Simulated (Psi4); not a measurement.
# BBrF2 (SMILES FB(F)Br): CCSD/aug-cc-pVDZ

Aim: the energy change on altering one bond length of BBrF2 at CCSD/aug-cc-pVDZ, from 2 runs. 

The calculation is run with Psi4 1.11.

1 further run of the same task is left out (it didn't finish). Runs told in other sessions of the task aren't counted.

## 1. The molecule

BBrF2: 4 atoms, total charge 0, spin state singlet. As SMILES, `FB(F)Br`. The coordinates come from a PBE0-D4/def2-TZVP relaxation.

Bond lengths: F1–B2 1.309 Å, B2–F3 1.309 Å, B2–Br4 1.903 Å. Angles: F1–B2–F3 119.2°, F1–B2–Br4 120.4°, F3–B2–Br4 120.4°.

## 2. The energy at CCSD/aug-cc-pVDZ

Input file bbrf2.dat:

```
memory 2.2 GB

molecule system {
  0 1
  F     -0.215650    -1.366490    -0.109870
  B     -0.127940    -0.063330    -0.022770
  F     -1.212420     0.659630    -0.144250
  Br     1.556010     0.770190     0.276890
  symmetry c1
  no_reorient
  no_com
}

set basis aug-cc-pVDZ
set reference rhf
set puream true
set e_convergence 1e-09
set d_convergence 1e-08
set scf_type pk
set num_frozen_docc 12

E, wfn = energy("ccsd", return_wfn=True)
```

Run with:

```
$ psi4 bbrf2.dat bbrf2.out -n 1
```

bbrf2.out:

```text
[...]
  Running in c1 symmetry.
[...]
  Nuclear repulsion =  222.994940053662958
[...]
  Multiplicity = 1
[...]
  Nalpha       = 29
  Nbeta        = 29
[...]
    Number of basis functions: 105
[...]
   @RHF iter   1: -2795.98175537767202   -2.18557e+00   6.37076e-03 ADIIS/DIIS
[...]
   @RHF iter  11: -2796.13183391073426   -5.45697e-12   3.70340e-09 DIIS
[...]
    Orbital Energies [Eh]
    ---------------------
    Doubly Occupied:
       1A   -490.091520     2A    -65.228511     3A    -58.584969
       4A    -58.584273     5A    -58.584055     6A    -26.356945
       7A    -26.356934     8A     -9.880440     9A     -7.803267
      10A     -7.492066    11A     -7.486534    12A     -7.485431
      13A     -3.228801    14A     -3.226255    15A     -3.225032
      16A     -3.218771    17A     -3.218722    18A     -1.686313
      19A     -1.655066    20A     -1.058674    21A     -0.852515
      22A     -0.800259    23A     -0.753088    24A     -0.747467
      25A     -0.689844    26A     -0.683973    27A     -0.552811
      28A     -0.457374    29A     -0.449024
[...]
  @RHF Final Energy: -2796.13183391073426
   => Energetics <=
    Nuclear Repulsion Energy =            222.9949400536629582
    One-Electron Energy =               -4337.3756818813144491
    Two-Electron Energy =                1318.2489079169176875
    Total Energy =                      -2796.1318339107342581
[...]
 Multipole Moments:
 ------------------------------------------------------------------------------------
     Multipole            Electronic (a.u.)      Nuclear  (a.u.)        Total (a.u.)
 ------------------------------------------------------------------------------------
 L = 1.  Multiply by 2.5417464519 to convert [e a0] to [Debye]
 Dipole X            :        -77.3333977           77.4183377            0.0849400
 Dipole Y            :        -38.2783291           38.3203577            0.0420286
 Dipole Z            :        -13.7614111           13.7765192            0.0151081
 Magnitude           :                                                    0.0959659
[...]
      * MP2 total energy                      = -2796.753439428672664
[...]
      * CCSD total energy                     = -2796.766133513218847
[...]
```

Wall time 73 s (1 thread of Intel Xeon Platinum 8375C at 2.90GHz (Ice Lake), shared host); peak memory 0.9 GiB.

## 3. The distorted shape

Input file run.py:

```python
import psi4

psi4.set_memory('2200 MB')
psi4.set_num_threads(1)
psi4.core.set_output_file('bbrf2.out', False)

molecule = psi4.geometry("""
0 1
F     -2.95320541    -3.84235367    -0.66063125
B     -2.78745753    -1.37973818    -0.49603610
F     -4.83682772    -0.01354178    -0.72560003
Br     2.94043275     1.45544816     0.52324627
units au
symmetry c1
no_reorient
no_com
""")

psi4.set_options({
    'basis': 'aug-cc-pVDZ',
    'puream': True,
    'e_convergence': 1e-09,
    'd_convergence': 1e-08,
    'scf_type': 'pk',
    'num_frozen_docc': 12,
})

e, wfn = psi4.energy('ccsd', molecule=molecule, return_wfn=True)
print('E =', round(e, 9))
```

Run with:

```
$ python run.py
```

bbrf2.out:

```text
[...]
  Running in c1 symmetry.
[...]
  Nuclear repulsion =  161.028557606338836
[...]
  Multiplicity = 1
[...]
  Nalpha       = 29
  Nbeta        = 29
[...]
    Number of basis functions: 105
[...]
   @RHF iter   1: -2795.64002466220245   -2.45691e+00   7.28398e-03 DIIS/ADIIS
[...]
   @RHF iter  12: -2795.95050686177774   -2.18279e-11   8.96824e-09 DIIS
[...]
    Orbital Energies [Eh]
    ---------------------
    Doubly Occupied:
       1A   -490.046931     2A    -65.181097     3A    -58.538225
       4A    -58.536662     5A    -58.536648     6A    -26.441931
       7A    -26.441915     8A     -9.828523     9A     -7.934842
      10A     -7.440712    11A     -7.432718    12A     -7.432668
      13A     -3.177628    14A     -3.174294    15A     -3.174269
      16A     -3.164454    17A     -3.164453    18A     -1.761361
      19A     -1.730369    20A     -0.939464    21A     -0.927404
      22A     -0.868845    23A     -0.818917    24A     -0.817392
      25A     -0.761950    26A     -0.753467    27A     -0.386403
      28A     -0.386238    29A     -0.373179
[...]
  @RHF Final Energy: -2795.95050686177774
   => Energetics <=
    Nuclear Repulsion Energy =            161.0285576063388362
    One-Electron Energy =               -4213.6122020619259274
    Two-Electron Energy =                1256.6331375938093515
    Total Energy =                      -2795.9505068617777397
[...]
 Multipole Moments:
 ------------------------------------------------------------------------------------
     Multipole            Electronic (a.u.)      Nuclear  (a.u.)        Total (a.u.)
 ------------------------------------------------------------------------------------
 L = 1.  Multiply by 2.5417464519 to convert [e a0] to [Debye]
 Dipole X            :        -20.6352668           18.8675604           -1.7677063
 Dipole Y            :        -10.2139273            9.3389357           -0.8749917
 Dipole Z            :         -3.6719276            3.3573574           -0.3145701
 Magnitude           :                                                    1.9973359
[...]
      * MP2 total energy                      = -2796.591267862640962
[...]
      * CCSD total energy                     = -2796.609768163604713
```

Standard output:

```text
E = -2796.609768164
```

Wall time 80 s (1 thread of Intel Xeon Platinum 8375C at 2.90GHz (Ice Lake), shared host); peak memory 0.9 GiB.

## 4. Outcome

At CCSD/aug-cc-pVDZ, 12 core orbitals frozen:

| quantity | value |
| --- | --- |
| first shape: total energy | -2796.76613 Eh |
| first shape: HOMO energy (Hartree–Fock orbitals) | -12.22 eV |
| first shape: LUMO energy (Hartree–Fock orbitals) | 1.26 eV |
| first shape: HOMO–LUMO gap (Hartree–Fock orbitals) | 13.48 eV |
| first shape: correlation energy (12 core orbitals frozen) | -634.3 mEh |
| first shape: T1 diagnostic | 0.012 |
| distorted shape: total energy | -2796.60977 Eh |
| distorted shape: HOMO energy (Hartree–Fock orbitals) | -10.15 eV |
| distorted shape: LUMO energy (Hartree–Fock orbitals) | -2.55 eV |
| distorted shape: HOMO–LUMO gap (Hartree–Fock orbitals) | 7.60 eV |
| distorted shape: correlation energy (12 core orbitals frozen) | -659.3 mEh |
| distorted shape: T1 diagnostic | 0.029 |
| energy change with the B2–Br4 bond stretched from 1.903 to 3.425 Å | 4.255 eV |

**Reading.** With the B2–Br4 bond stretched from 1.903 to 3.425 Å the energy rises by 4.25 eV (411 kJ/mol). The first shape isn't relaxed at this level, so the change isn't measured from a minimum. A restricted reference can't describe the breaking bond well at this length. With no_com the log's rotational constants are taken about the origin, not the centre of mass, so they aren't the molecule's. The T1 diagnostic (distorted shape) of 0.029 is above the customary mark for such species, so a single reference may not serve.
